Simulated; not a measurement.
# SrMg6Zr: one candidate structure

Aim: relax SrMg6Zr from this start, CsBrF6 type (R-3, No. 148), and see where it ends.

Program: an electronic-structure code. Level of theory: DFT PBE, scalar-relativistic, plane waves, PAW. These are calculated values, not measurements.

### Step 1. The system as given

It takes space group R-3 (No. 148, trigonal). Conventional cell: a = 8.972 Å, b = 8.972 Å, c = 9.160 Å, α = 90.00°, β = 90.00°, γ = 120.00°. Around Sr (site symmetry -3) lie 12 Mg at 3.56 to 3.75 Å. Around Mg (site symmetry 1) lie 1 Zr at 2.13 Å. Around Zr (site symmetry -3) lie 6 Mg at 2.13 Å.

Structure file:

```
Sr Mg Zr
1.0
     4.48607    2.59003    3.05335
    -4.48607    2.59003    3.05335
     0.00000   -5.18006    3.05335
Sr Mg Zr
1 6 1
Direct
  0.50000 0.50000 0.50000
  0.92220 0.29580 0.19110
  0.29580 0.19110 0.92220
  0.19110 0.92220 0.29580
  0.07780 0.70420 0.80890
  0.70420 0.80890 0.07780
  0.80890 0.07780 0.70420
  0.00000 0.00000 0.00000
```

This is candidate A: CsBrF6 type (R-3, No. 148).

### Step 2. Probe: one point at the start (candidate A)

File input.yaml:

```yaml
crystal:
  lattice:
    - [4.4860662957, 2.5900315834, 3.0533495787]
    - [-4.4860662957, 2.5900315834, 3.0533495787]
    - [0.0, -5.1800631669, 3.0533495787]
  atoms:
    - { symbol: Sr, position: [0.5, 0.5, 0.5] }
    - { symbol: Mg, position: [0.9222, 0.2958, 0.1911] }
    - { symbol: Mg, position: [0.2958, 0.1911, 0.9222] }
    - { symbol: Mg, position: [0.1911, 0.9222, 0.2958] }
    - { symbol: Mg, position: [0.0778, 0.7042, 0.8089] }
    - { symbol: Mg, position: [0.7042, 0.8089, 0.0778] }
    - { symbol: Mg, position: [0.8089, 0.0778, 0.7042] }
    - { symbol: Zr, position: [0.0, 0.0, 0.0] }
basis:
  ecutwfc: 420
kpoints:
  mp_grid: { grid: [3, 3, 3] }
hamiltonian:
  xc: pbe
scf:
  occupations: { method: gaussian, width: 0.1 }
  lower_state_search: "off"
output:
  forces: true
  stress: true
  eigenvalues: true
```

Command:

```bash
$ dft run input.yaml --threads 1 --pin off --max-ram 2560MiB --backend cpu --events-out ev --progress --plain --runs-dir out
```

Log (excerpt; [...] marks lines left out):

```text
Warning: RAYON_NUM_THREADS=1 ignored (pool sized by the plan → 1); use --threads N
[...]
Pseudopotentials: kind: paw
Pseudopotential: Sr, paw, valence charge 10, recommended cutoff 420 eV (normal), Sr.paw
Pseudopotential: Mg, paw, valence charge 10, recommended cutoff 420 eV (normal), Mg.paw
Pseudopotential: Zr, paw, valence charge 12, recommended cutoff 420 eV (normal), Zr.paw
Functional definition: PBE
[...]
Crystal: 8 atoms, lattice volume = 212.862 Å³
Basis set: ecut = 420 eV, 4121 PW (Γ), exchange–correlation on 90×90×90 points (8 copies of the dense FFT grid, shifted against one another)
Bands: 50, of which v1, the nominal top of the filled ones, is band 41 counted from 1 (40 counted from 0)
[...]
Entropy (-TS):   -0.031741 eV (-3.968 meV/atom)
Fermi energy:    6.014984 eV
[...]
--- Forces (eV/Å), atoms counted from 1 ---
  atom   1  Sr     0.00000000    -0.00000000     0.00000000
  atom   2  Mg    -5.08333536    -0.96227497     3.72288923
  atom   3  Mg     1.70831311     4.88343504     3.72288923
  atom   4  Mg     3.37502225    -3.92116007     3.72288923
  atom   5  Mg     5.08333536     0.96227497    -3.72288923
  atom   6  Mg    -1.70831311    -4.88343504    -3.72288923
  atom   7  Mg    -3.37502225     3.92116007    -3.72288923
  atom   8  Zr    -0.00000000     0.00000000    -0.00000000
[...]
--- Stress (GPa, compression-positive) ---
       19.536531       0.000000      -0.000000
       -0.000000      19.536531       0.000000
       -0.000000       0.000000      17.424683
  P = ⅓ Tr σ = 18.8326 GPa (188.326 kbar)
--- Band table (eV; the first three rows and the last of 6) ---
[...]
```

Wall time 2.8 s (1 thread of Intel Xeon Platinum 8488C (Sapphire Rapids), shared host); peak memory 0.51 GiB.

From the probe: pressure 18.8 GPa, largest force 6.37 eV/Å, gap on this mesh none (metal). Stress or forces are large, so a loose relaxation on a coarse mesh comes first.

(Continued in part 2 of 3.)
